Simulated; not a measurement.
**A two-dimensional sheet of As of the honeycomb type: a line through an energy map**

Computed with an electronic-structure code (DFT LDA, scalar-relativistic, plane waves, PAW, unless a step's input says otherwise).

### Step 1. The structure to begin with

The structure is hexagonal, space group P6/mmm (No. 191). Conventional cell: a = 3.520 Å, b = 3.520 Å, c = 28.000 Å, α = 90.00°, β = 90.00°, γ = 120.00°. As (site symmetry -6m2) is surrounded by 3 As at 2.03 Å.

Structure file:

```cif
data_structure
_symmetry_space_group_name_H-M 'P 1'
_symmetry_Int_Tables_number 1
_cell_length_a 3.5200
_cell_length_b 3.5200
_cell_length_c 28.0000
_cell_angle_alpha 90.000
_cell_angle_beta 90.000
_cell_angle_gamma 120.000
_cell_volume 300.45
loop_
_atom_site_label
_atom_site_type_symbol
_atom_site_fract_x
_atom_site_fract_y
_atom_site_fract_z
_atom_site_occupancy
As1 As 0.33333 0.66667 0.50000 1
As2 As 0.66667 0.33333 0.50000 1
```


### Step 2. What is varied

Atoms count from 1 in the order of the input.

The lattice constant and the buckling of a sheet are varied, nothing relaxed.

First coordinate, lattice constant a of the sheet (both vectors scaled alike): 8 values from 3.294 to 3.689 Å. Second coordinate, buckling: height of As1 above As2: 8 values from 0.000 to 2.072 Å.

Nothing else is relaxed. Points are written as (first, second).

### Step 3. The run at (3.520 Å, 0.000 Å)

The sheet is isolated along c: the input cuts the Coulomb interaction between periodic copies.

input.yaml reads:

```yaml
crystal:
  lattice:
    - [3.52, 0.0, 0.0]
    - [-1.76, 3.0484094213, 0.0]
    - [0.0, 0.0, 28.0]
  atoms:
    - { symbol: As, position: [0.3333333333, 0.6666666667, 0.5] }
    - { symbol: As, position: [0.6666666667, 0.3333333333, 0.5] }
  periodic: [true, true, false]
basis:
  ecutwfc: 420
kpoints:
  mp_grid: { grid: [9, 9, 1] }
hamiltonian:
  xc: lda
scf:
  occupations: { method: gaussian, width: 0.02 }
output:
  forces: true
  stress: true
  eigenvalues: true
```

The run is started by

```
dft run input.yaml --threads 1 --pin off --max-ram 3072MiB --backend cpu --events-out ev --progress --plain --runs-dir out
```

What time and memory should one allow on 1 thread of Intel Xeon Platinum 8375C at 2.90GHz (Ice Lake), shared host?

About 5.5 s, with a peak of 0.47 GiB.
